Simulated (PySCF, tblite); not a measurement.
# C₃H₉O₄P: protonation, NMR shifts, electronic excitations, part 3 of 4

tblite 0.8.0 and PySCF 2.14.0. Atoms count from 0. The steps go on from the part before.

### 18 NMR shifts: GIAO PBE0/pcSseg-1

Job settings and geometry (Å):

```
{"job": {"kind": "nmr", "xc": "PBE0", "basis": "pcSseg-1", "pop": false}, "charge": 0, "multiplicity": 1}
C      2.160511    -1.089785    -0.437414
O      1.143886    -0.587134    -1.285918
P     -0.091824     0.241917    -0.712053
O     -1.053886     0.685391    -1.734082
O     -0.730262    -0.676269     0.454391
C     -1.873935    -1.467770     0.176342
O      0.657579     1.362687     0.154381
C     -0.109117     2.366815     0.796586
H      2.779279    -1.767020    -1.040028
H      1.727817    -1.645911     0.409273
H      2.783312    -0.269604    -0.049297
H     -2.377697    -1.665623     1.131905
H     -2.556836    -0.938052    -0.504403
H     -1.583428    -2.426655    -0.282089
H     -0.865636     2.777918     0.110024
H      0.580896     3.165330     1.097931
H     -0.609567     1.959681     1.689560
```

Level: GIAO PBE0/pcSseg-1 NMR shielding, non-relativistic, gas phase.

The program printed:

```text
coarse grid: 14808 points
cycle   1  E = -761.0814676326  dE =  1.403e+00  |g| = 1.153e+00  |ddm| = 3.694e+00
cycle   2  E = -760.7211949624  dE =  3.603e-01  |g| = 1.804e+00  |ddm| = 1.981e+00
cycle   3  E = -761.2986742447  dE = -5.775e-01  |g| = 2.826e-01  |ddm| = 1.392e+00
cycle   4  E = -761.3126959935  dE = -1.402e-02  |g| = 7.684e-02  |ddm| = 2.253e-01
cycle   5  E = -761.3136393111  dE = -9.433e-04  |g| = 1.072e-02  |ddm| = 4.123e-02
cycle   6  E = -761.3136618443  dE = -2.253e-05  |g| = 4.217e-03  |ddm| = 9.882e-03
cycle   7  E = -761.3136652536  dE = -3.409e-06  |g| = 1.138e-03  |ddm| = 2.786e-03
final grid: 138736 points
cycle   8  E = -761.4029374175  dE = -2.152e-05  |g| = 1.451e-02  |ddm| = 2.097e-02
cycle   9  E = -761.4029078632  dE =  2.955e-05  |g| = 1.945e-02  |ddm| = 1.827e-02
cycle  10  E = -761.4029756312  dE = -6.777e-05  |g| = 1.643e-03  |ddm| = 1.096e-02
cycle  11  E = -761.4029761119  dE = -4.807e-07  |g| = 3.233e-04  |ddm| = 1.206e-03
cycle  12  E = -761.4029761253  dE = -1.340e-08  |g| = 1.689e-04  |ddm| = 3.013e-04
cycle  13  E = -761.4029761306  dE = -5.357e-09  |g| = 2.028e-05  |ddm| = 1.180e-04
cycle  14  E = -761.4029761307  dE = -5.480e-11  |g| = 1.080e-05  |ddm| = 1.848e-05
converged SCF energy = -761.4029761307

GIAO shielding tensors (ppm)
atom      isotropic    diamagn.    paramagn.     s11        s22        s33       span
  0 C      130.144     245.989    -115.844    101.312    105.631    183.490     82.178
  1 O      260.172     399.664    -139.492    195.535    253.577    331.404    135.869
  2 P      317.718     970.110    -652.392    230.047    248.618    474.489    244.443
  3 O      202.451     397.840    -195.390    166.384    198.978    241.990     75.606
  4 O      269.605     405.706    -136.101    200.802    259.882    348.132    147.329
  5 C      130.682     243.163    -112.481    102.007    105.984    184.054     82.047
  6 O      260.557     403.695    -143.138    180.581    266.055    335.035    154.454
  7 C      132.048     244.056    -112.009    102.270    109.339    184.535     82.265
  8 H       27.694      28.027      -0.333     23.467     25.086     34.529     11.062
  9 H       27.669      31.403      -3.734     23.206     26.420     33.380     10.175
 10 H       27.658      30.168      -2.510     23.097     26.054     33.823     10.727
 11 H       27.698      28.502      -0.804     23.418     25.234     34.442     11.023
 12 H       27.159      28.856      -1.697     22.600     26.052     32.825     10.225
 13 H       27.840      28.843      -1.003     23.101     25.601     34.818     11.716
 14 H       27.377      28.556      -1.179     22.890     25.727     33.513     10.622
 15 H       27.697      27.834      -0.137     23.339     25.251     34.501     11.162
 16 H       27.803      30.229      -2.426     23.171     26.121     34.117     10.946
```

Run time: 26 s. Hardware: 1 thread of Arm Neoverse V1, shared host; peak memory 1.3 GiB.

The references, computed at this level on geometries of the same kind, shield at (ppm): ¹H TMS 31.27, ¹³C TMS 184.4, ¹⁷O H2O 334.6, ³¹P H3PO4 310.1. Their shielding less the atom's gives the shift. The references are single molecules in the gas phase, so shifts against H2O, NH3, PH3, H3PO4 or CFCl3 are not on the usual liquid scales and can be off by tens of ppm. Atoms listed in one row are averaged.

| atoms | environment | σ (ppm) | δ (ppm) | δ scaled to CDCl3 |
| --- | --- | --- | --- | --- |
| C0, C5, C7 | methyl carbon bonded to O | 131.0 | 53.4 | 51.4 |
| H8, H9, H10, H11, H12 and 4 more | hydrogen on a methyl carbon bonded to O | 27.62 | 3.65 | 3.67 |
| O3 | P=O oxygen | 202.5 | 132.1 | – |
| O1, O4, O6 | oxygen bonded to C, P | 263.4 | 71.1 | – |
| P2 | phosphorus bonded to 4 O | 317.7 | -7.6 | – |

The scaled column applies a straight-line fit of computed shieldings to shifts measured in CDCl3 (root-mean-square error 0.21 ppm for H, 2.0 ppm for C).

### 19 Electronic excitations: TDDFT PBE0/def2-SVPD

The job, as its differences from that of step 18:

```diff
@@ -1,2 +1,2 @@
-{"job": {"kind": "nmr", "xc": "PBE0", "basis": "pcSseg-1", "pop": false}, "charge": 0, "multiplicity": 1}
+{"job": {"kind": "uv", "xc": "PBE0", "basis": "def2-SVPD", "nstates": 6, "ntriplets": 0}, "charge": 0, "multiplicity": 1}
 C      2.160511    -1.089785    -0.437414
```

Level: TDDFT PBE0/def2-SVPD, vertical, gas phase, core orbitals frozen in the response.

The program printed:

```text
coarse grid: 14808 points
cycle   1  E = -760.7331072827  dE =  1.337e+00  |g| = 1.082e+00  |ddm| = 7.045e+00
cycle   2  E = -760.3612936447  dE =  3.718e-01  |g| = 1.749e+00  |ddm| = 5.317e+00
cycle   3  E = -760.9389987435  dE = -5.777e-01  |g| = 2.720e-01  |ddm| = 3.089e+00
cycle   4  E = -760.9525120044  dE = -1.351e-02  |g| = 7.674e-02  |ddm| = 4.666e-01
cycle   5  E = -760.9535483924  dE = -1.036e-03  |g| = 9.615e-03  |ddm| = 9.425e-02
cycle   6  E = -760.9535658894  dE = -1.750e-05  |g| = 4.256e-03  |ddm| = 1.879e-02
cycle   7  E = -760.9535695786  dE = -3.689e-06  |g| = 9.735e-04  |ddm| = 8.217e-03
final grid: 138736 points
cycle   8  E = -761.0711229149  dE = -3.170e-05  |g| = 1.291e-02  |ddm| = 1.263e-01
cycle   9  E = -761.0710971299  dE =  2.578e-05  |g| = 1.747e-02  |ddm| = 5.968e-02
cycle  10  E = -761.0711558683  dE = -5.874e-05  |g| = 1.506e-03  |ddm| = 3.253e-02
cycle  11  E = -761.0711562995  dE = -4.313e-07  |g| = 3.479e-04  |ddm| = 2.173e-03
cycle  12  E = -761.0711563175  dE = -1.793e-08  |g| = 1.691e-04  |ddm| = 7.198e-04
cycle  13  E = -761.0711563231  dE = -5.649e-09  |g| = 2.212e-05  |ddm| = 2.105e-04
cycle  14  E = -761.0711563232  dE = -8.163e-11  |g| = 1.220e-05  |ddm| = 5.498e-05
converged SCF energy = -761.0711563232

Static polarisability (au): isotropic 73.366, principal 66.346 76.172 77.582

Singlet excitations
state   eV       nm        f      main configurations
  1   7.8367    158.2   0.03062   H->L 0.90
  2   7.9176    156.6   0.01177   H-1->L 0.90
  3   8.2081    151.1   0.01696   H-2->L 0.89
  4   8.5408    145.2   0.00484   H-3->L 0.70, H-1->L+2 0.08
  5   8.6258    143.7   0.00159   H-4->L 0.47, H->L+2 0.17, H->L+1 0.13
  6   8.6746    142.9   0.00653   H->L+1 0.63, H->L+3 0.13
```

Run time: 55 s. Hardware: 1 thread of Arm Neoverse V1, shared host; peak memory 1.1 GiB.

Frontier orbitals and where they lie:

| orbital | eV | atoms |
| --- | --- | --- |
| HOMO−3 | -9.36 | O4 18 %, O6 16 %, O1 13 % |
| HOMO−2 | -8.95 | O3 30 %, O1 25 %, O4 9 % |
| HOMO−1 | -8.68 | O3 37 %, O4 24 %, O6 10 % |
| HOMO | -8.57 | O3 60 %, O6 12 %, O4 10 % |
| LUMO | 0.42 | C5 14 %, C7 12 %, C0 11 % |
| LUMO+1 | 1.04 | C0 18 %, H8 11 %, H10 8 % |
| LUMO+2 | 1.13 | C5 16 %, C7 13 %, H13 12 % |

With each of the 6 states as a Gaussian band of 0.4 eV half-width at 1/e, the curve within the window shown has maxima at 156 nm (ε 2,100) L/(mol cm). Beyond the last state computed it falls off for lack of states. The curve at chosen wavelengths:

| nm | ε (L/mol/cm) |
| --- | --- |
| 138 | 259 |
| 139 | 343 |
| 141 | 531 |
| 142 | 630 |
| 143 | 730 |
| 145 | 934 |
| 146 | 1042 |
| 147 | 1158 |
| 149 | 1415 |
| 150 | 1554 |
| 151 | 1693 |
| 153 | 1941 |
| 154 | 2032 |
| 155 | 2090 |
| 156 | 2106 |
| 158 | 2006 |
| 159 | 1893 |
| 160 | 1746 |
| 162 | 1386 |
| 163 | 1194 |
| 164 | 1005 |
| 166 | 668 |
| 167 | 527 |
| 168 | 408 |
| 170 | 230 |
| 171 | 168 |

Ground-state properties from the same run:

| property | computed |
| --- | --- |
| dipole moment (D) | 3.61 |
| polarisability (Å³) | 10.87 |
| HOMO–LUMO gap (eV) | 8.99 |
| −ε(HOMO) (eV) | 8.57 |

### 20 NMR shifts (C₃H₁₀O₄P+, CO[P+](O)(OC)OC): GIAO PBE0/pcSseg-1

Job settings and geometry (Å):

```
{"job": {"kind": "nmr", "xc": "PBE0", "basis": "pcSseg-1", "pop": false}, "charge": 1, "multiplicity": 1}
C      2.248435    -1.036649    -0.473167
O      1.024295    -0.688711    -1.163070
P     -0.100627     0.228226    -0.607086
O     -1.019101     0.586226    -1.827106
O     -1.032593    -0.408538     0.460351
C     -2.036044    -1.423031     0.224052
O      0.594012     1.441109     0.067556
C     -0.038906     2.430099     0.912585
H      2.826822    -1.636176    -1.183099
H      2.015304    -1.628190     0.421604
H      2.793162    -0.122015    -0.207493
H     -2.467948    -1.645754     1.204884
H     -2.803955    -1.028694    -0.453301
H     -1.567202    -2.322198    -0.196380
H     -0.793668     2.982146     0.337461
H      0.762567     3.105117     1.229137
H     -0.491412     1.935533     1.781139
H     -0.590080     0.778124    -2.675871
```

Level: GIAO PBE0/pcSseg-1 NMR shielding, non-relativistic, gas phase.

The program printed:

```text
coarse grid: 15432 points
cycle   1  E = -761.4914629746  dE =  1.677e+00  |g| = 1.005e+00  |ddm| = 3.728e+00
cycle   2  E = -761.3606557293  dE =  1.308e-01  |g| = 1.340e+00  |ddm| = 1.415e+00
cycle   3  E = -761.6602301303  dE = -2.996e-01  |g| = 6.446e-02  |ddm| = 8.501e-01
cycle   4  E = -761.6609160669  dE = -6.859e-04  |g| = 1.479e-02  |ddm| = 3.815e-02
cycle   5  E = -761.6609320192  dE = -1.595e-05  |g| = 1.180e-02  |ddm| = 1.584e-02
cycle   6  E = -761.6609557961  dE = -2.378e-05  |g| = 1.065e-03  |ddm| = 6.758e-03
cycle   7  E = -761.6609560083  dE = -2.122e-07  |g| = 3.654e-04  |ddm| = 1.180e-03
final grid: 144104 points
cycle   8  E = -761.7499359536  dE = -2.632e-05  |g| = 1.417e-02  |ddm| = 2.113e-02
cycle   9  E = -761.7499131798  dE =  2.277e-05  |g| = 1.828e-02  |ddm| = 1.624e-02
cycle  10  E = -761.7499731241  dE = -5.994e-05  |g| = 1.311e-03  |ddm| = 9.288e-03
cycle  11  E = -761.7499734529  dE = -3.289e-07  |g| = 1.885e-04  |ddm| = 9.255e-04
cycle  12  E = -761.7499734568  dE = -3.898e-09  |g| = 1.208e-04  |ddm| = 1.612e-04
cycle  13  E = -761.7499734593  dE = -2.433e-09  |g| = 1.928e-05  |ddm| = 7.258e-05
cycle  14  E = -761.7499734593  dE = -6.662e-11  |g| = 5.705e-06  |ddm| = 1.873e-05
converged SCF energy = -761.7499734593

GIAO shielding tensors (ppm)
atom      isotropic    diamagn.    paramagn.     s11        s22        s33       span
  0 C      122.433     246.803    -124.370     89.213     92.540    185.546     96.333
  1 O      256.401     400.873    -144.472    208.596    244.172    316.435    107.839
  2 P      319.379     971.315    -651.937    297.508    314.313    346.315     48.807
  3 O      241.623     391.716    -150.093    202.602    225.873    296.395     93.793
  4 O      263.641     404.260    -140.619    215.337    260.157    315.429    100.092
  5 C      122.666     244.404    -121.738     88.422     93.763    185.812     97.390
  6 O      255.473     402.552    -147.079    194.408    257.221    314.789    120.382
  7 C      122.581     245.455    -122.874     88.876     93.292    185.575     96.699
  8 H       26.776      27.078      -0.302     22.769     24.110     33.451     10.682
  9 H       27.104      30.306      -3.202     22.891     24.879     33.543     10.652
 10 H       27.015      29.616      -2.602     22.536     25.421     33.087     10.552
 11 H       26.697      27.345      -0.648     22.674     24.076     33.341     10.667
 12 H       26.889      27.612      -0.723     22.475     24.853     33.339     10.864
 13 H       27.016      28.615      -1.599     22.638     24.848     33.562     10.924
 14 H       27.003      27.799      -0.796     22.878     24.586     33.545     10.667
 15 H       26.747      27.095      -0.348     22.685     24.194     33.363     10.678
 16 H       26.994      29.755      -2.762     22.498     25.391     33.091     10.594
 17 H       26.579      29.978      -3.399     18.886     20.888     39.965     21.079
```

It took 29 s on 1 thread of Arm Neoverse V1, shared host; peak memory 1.3 GiB.

The references, computed at this level on geometries of the same kind, shield at (ppm): ¹H TMS 31.27, ¹³C TMS 184.4, ¹⁷O H2O 334.6, ³¹P H3PO4 310.1. Their shielding less the atom's gives the shift. The references are single molecules in the gas phase, so shifts against H2O, NH3, PH3, H3PO4 or CFCl3 are not on the usual liquid scales and can be off by tens of ppm. Atoms listed in one row are averaged.

| atoms | environment | σ (ppm) | δ (ppm) |
| --- | --- | --- | --- |
| C0, C5, C7 | carbon bonded to O, 3 H | 122.6 | 61.8 |
| H17 | hydrogen on an oxygen bonded to P | 26.58 | 4.69 |
| H8, H9, H10, H11, H12 and 4 more | hydrogen on a carbon bonded to O | 26.92 | 4.35 |
| O3 | oxygen bonded to P, H | 241.6 | 92.9 |
| O1, O4, O6 | oxygen bonded to C, P | 258.5 | 76.1 |
| P2 | phosphorus bonded to 4 O | 319.4 | -9.2 |

### 21 Electronic excitations (C₃H₁₀O₄P+, CO[P+](O)(OC)OC): TDDFT PBE0/def2-SVPD

The job, as its differences from that of step 20:

```diff
@@ -1,2 +1,2 @@
-{"job": {"kind": "nmr", "xc": "PBE0", "basis": "pcSseg-1", "pop": false}, "charge": 1, "multiplicity": 1}
+{"job": {"kind": "uv", "xc": "PBE0", "basis": "def2-SVPD", "nstates": 6, "ntriplets": 0}, "charge": 1, "multiplicity": 1}
 C      2.248435    -1.036649    -0.473167
```

Level: TDDFT PBE0/def2-SVPD, vertical, gas phase, core orbitals frozen in the response.

The program printed:

```text
coarse grid: 15432 points
cycle   1  E = -761.1436278239  dE =  1.612e+00  |g| = 9.381e-01  |ddm| = 1.030e+01
cycle   2  E = -761.0205356879  dE =  1.231e-01  |g| = 1.252e+00  |ddm| = 1.897e+01
cycle   3  E = -761.3020387612  dE = -2.815e-01  |g| = 6.379e-02  |ddm| = 1.102e+01
cycle   4  E = -761.3027690617  dE = -7.303e-04  |g| = 1.467e-02  |ddm| = 3.119e-01
cycle   5  E = -761.3028007666  dE = -3.170e-05  |g| = 9.329e-03  |ddm| = 9.409e-02
cycle   6  E = -761.3028166589  dE = -1.589e-05  |g| = 1.951e-03  |ddm| = 1.918e-02
cycle   7  E = -761.3028174001  dE = -7.412e-07  |g| = 3.621e-04  |ddm| = 6.344e-03
final grid: 144104 points
cycle   8  E = -761.4202545780  dE = -3.424e-05  |g| = 1.285e-02  |ddm| = 2.544e-01
cycle   9  E = -761.4202347324  dE =  1.985e-05  |g| = 1.658e-02  |ddm| = 1.474e-01
cycle  10  E = -761.4202879493  dE = -5.322e-05  |g| = 1.236e-03  |ddm| = 8.658e-02
cycle  11  E = -761.4202882635  dE = -3.142e-07  |g| = 2.144e-04  |ddm| = 4.263e-03
cycle  12  E = -761.4202882697  dE = -6.149e-09  |g| = 1.187e-04  |ddm| = 8.930e-04
cycle  13  E = -761.4202882722  dE = -2.550e-09  |g| = 2.055e-05  |ddm| = 2.096e-04
cycle  14  E = -761.4202882723  dE = -7.617e-11  |g| = 6.670e-06  |ddm| = 9.132e-05
converged SCF energy = -761.4202882723

Static polarisability (au): isotropic 68.808, principal 62.682 71.738 72.005

Singlet excitations
state   eV       nm        f      main configurations
  1   8.4441    146.8   0.00077   H->L 0.95
  2   8.6210    143.8   0.00166   H-1->L 0.94
  3   8.9501    138.5   0.00174   H-2->L 0.90
  4   9.2284    134.4   0.00546   H-3->L 0.90
  5   9.3416    132.7   0.00727   H-4->L 0.91
  6   9.4523    131.2   0.00526   H->L+1 0.83
```

Wall time 60 s (1 thread of Arm Neoverse V1, shared host); peak memory 1.2 GiB.

Frontier orbitals and where they lie:

| orbital | eV | atoms |
| --- | --- | --- |
| HOMO−3 | -14.68 | O6 20 %, C7 15 %, O4 10 % |
| HOMO−2 | -14.44 | O1 23 %, O4 14 %, C0 13 % |
| HOMO−1 | -14.12 | O6 41 %, C7 18 %, H14 9 % |
| HOMO | -13.95 | O1 29 %, O4 28 %, C0 10 % |
| LUMO | -4.19 | O3 21 %, H17 13 %, P2 12 % |
| LUMO+1 | -3.12 | O4 13 %, O3 13 %, O6 12 % |
| LUMO+2 | -2.82 | P2 13 %, O1 11 %, O3 11 % |

With each of the 6 states as a Gaussian band of 0.4 eV half-width at 1/e, the curve within the window shown has maxima at 133 nm (ε 730) L/(mol cm). Beyond the last state computed it falls off for lack of states. The curve at chosen wavelengths:

```
 nm  ε (L/mol/cm)
127           265
128           368
129           476
131           660
132           712
133           727
134           708
135           659
137           512
138           433
139           362
140           301
141           252
143           182
144           158
145           137
146           119
147           103
149            73
150            59
151            47
152            36
153            28
155            15
156            10
157             7
```

Further results of this job:

| property | computed |
| --- | --- |
| polarisability (Å³) | 10.20 |
| HOMO–LUMO gap (eV) | 9.76 |
| −ε(HOMO) (eV) | 13.95 |

### 22 NMR shifts (C3H10O4P+, COP(=O)(OC)[OH+]C): GIAO PBE0/pcSseg-1

Job settings and geometry (Å):

```
{"job": {"kind": "nmr", "xc": "PBE0", "basis": "pcSseg-1", "pop": false}, "charge": 1, "multiplicity": 1}
C      2.058654    -1.013835    -0.415369
O      0.896898    -0.464938    -1.106949
P     -0.533281     0.323760    -0.297680
O     -1.192699     0.986776    -1.419180
O     -1.086906    -0.933391     0.431137
C     -2.031257    -1.849457    -0.174888
O      0.205793     1.088412     0.839233
C      0.379029     2.527992     0.861229
H      2.501371    -1.771254    -1.071914
H      1.671899    -1.476190     0.499000
H      2.762166    -0.205303    -0.183788
H     -2.696408    -2.177533     0.630900
H     -2.604166    -1.341365    -0.961800
H     -1.479370    -2.705241    -0.584096
H     -0.134958     2.989119     0.007402
H      1.455028     2.736660     0.829045
H     -0.047642     2.885749     1.805058
H      1.063668    -0.108960    -1.999403
```

With the program's defaults for keys left out, this is: GIAO PBE0/pcSseg-1 NMR shielding, non-relativistic, gas phase.

The program printed:

```text
coarse grid: 15432 points
cycle   1  E = -761.3999761481  dE =  1.619e+00  |g| = 1.093e+00  |ddm| = 3.728e+00
cycle   2  E = -760.9475488612  dE =  4.524e-01  |g| = 1.885e+00  |ddm| = 2.083e+00
cycle   3  E = -761.5961952228  dE = -6.486e-01  |g| = 3.295e-01  |ddm| = 1.495e+00
cycle   4  E = -761.6146694540  dE = -1.847e-02  |g| = 9.492e-02  |ddm| = 2.426e-01
cycle   5  E = -761.6161145958  dE = -1.445e-03  |g| = 2.061e-02  |ddm| = 5.363e-02
cycle   6  E = -761.6161694861  dE = -5.489e-05  |g| = 9.444e-03  |ddm| = 1.437e-02
cycle   7  E = -761.6161849267  dE = -1.544e-05  |g| = 9.471e-04  |ddm| = 5.444e-03
cycle   8  E = -761.6161850928  dE = -1.660e-07  |g| = 2.896e-04  |ddm| = 8.160e-04
final grid: 144104 points
cycle   9  E = -761.7063648292  dE = -2.698e-05  |g| = 1.454e-02  |ddm| = 2.156e-02
cycle  10  E = -761.7063379438  dE =  2.689e-05  |g| = 1.917e-02  |ddm| = 1.707e-02
cycle  11  E = -761.7064036613  dE = -6.572e-05  |g| = 1.466e-03  |ddm| = 1.004e-02
cycle  12  E = -761.7064040598  dE = -3.985e-07  |g| = 3.004e-04  |ddm| = 1.088e-03
cycle  13  E = -761.7064040681  dE = -8.353e-09  |g| = 2.091e-04  |ddm| = 3.009e-04
cycle  14  E = -761.7064040762  dE = -8.089e-09  |g| = 2.865e-05  |ddm| = 1.409e-04
cycle  15  E = -761.7064040763  dE = -1.151e-10  |g| = 1.470e-05  |ddm| = 2.614e-05
converged SCF energy = -761.7064040763

GIAO shielding tensors (ppm)
atom      isotropic    diamagn.    paramagn.     s11        s22        s33       span
  0 C      120.176     246.910    -126.734     82.204     93.270    185.054    102.850
  1 O      245.750     405.335    -159.585    182.216    216.934    338.100    155.884
  2 P      308.546     971.389    -662.843    189.046    227.327    509.264    320.218
  3 O      164.454     397.370    -232.916     76.580    198.420    218.360    141.780
  4 O      244.303     403.471    -159.168    163.271    246.964    322.675    159.404
  5 C      123.266     243.925    -120.660     87.521     96.473    185.804     98.283
  6 O      246.143     404.719    -158.576    162.587    245.209    330.634    168.047
  7 C      122.239     243.940    -121.700     84.958     95.973    185.787    100.828
  8 H       26.696      27.041      -0.345     22.707     23.975     33.408     10.701
  9 H       26.731      30.682      -3.951     23.286     24.885     32.022      8.737
 10 H       26.897      29.259      -2.362     22.670     24.930     33.091     10.422
 11 H       26.645      26.442       0.203     22.403     24.121     33.411     11.008
 12 H       26.722      27.269      -0.547     22.457     24.936     32.773     10.316
 13 H       27.167      28.287      -1.120     22.703     25.059     33.740     11.037
 14 H       26.635      27.693      -1.058     22.369     24.980     32.555     10.186
 15 H       27.050      28.093      -1.043     22.633     24.793     33.725     11.092
 16 H       26.631      26.758      -0.128     22.334     24.101     33.456     11.123
 17 H       26.738      33.236      -6.498     17.561     24.086     38.566     21.005
```

Run time: 29 s. Hardware: 1 thread of Arm Neoverse V1, shared host; peak memory 1.6 GiB.

The references, computed at this level on geometries of the same kind, shield at (ppm): ¹H TMS 31.27, ¹³C TMS 184.4, ¹⁷O H2O 334.6, ³¹P H3PO4 310.1. Their shielding less the atom's gives the shift. The references are single molecules in the gas phase, so shifts against H2O, NH3, PH3, H3PO4 or CFCl3 are not on the usual liquid scales and can be off by tens of ppm. Atoms listed in one row are averaged.

| atoms | environment | σ (ppm) | δ (ppm) |
| --- | --- | --- | --- |
| C0 | carbon bonded to O, 3 H | 120.2 | 64.2 |
| C5, C7 | carbon bonded to O, 3 H | 122.8 | 61.7 |
| H17 | hydrogen on an oxygen bonded to C, P | 26.74 | 4.53 |
| H8, H9, H10 | hydrogen on a carbon bonded to O | 26.77 | 4.49 |
| H11, H12, H13, H14, H15, H16 | hydrogen on a carbon bonded to O | 26.81 | 4.46 |
| O3 | oxygen bonded to P | 164.5 | 170.1 |
| O4, O6 | oxygen bonded to C, P | 245.2 | 89.3 |
| O1 | oxygen bonded to C, P, H | 245.8 | 88.8 |
| P2 | phosphorus bonded to 4 O | 308.5 | 1.6 |

(Part 3 of 4 ends here.)
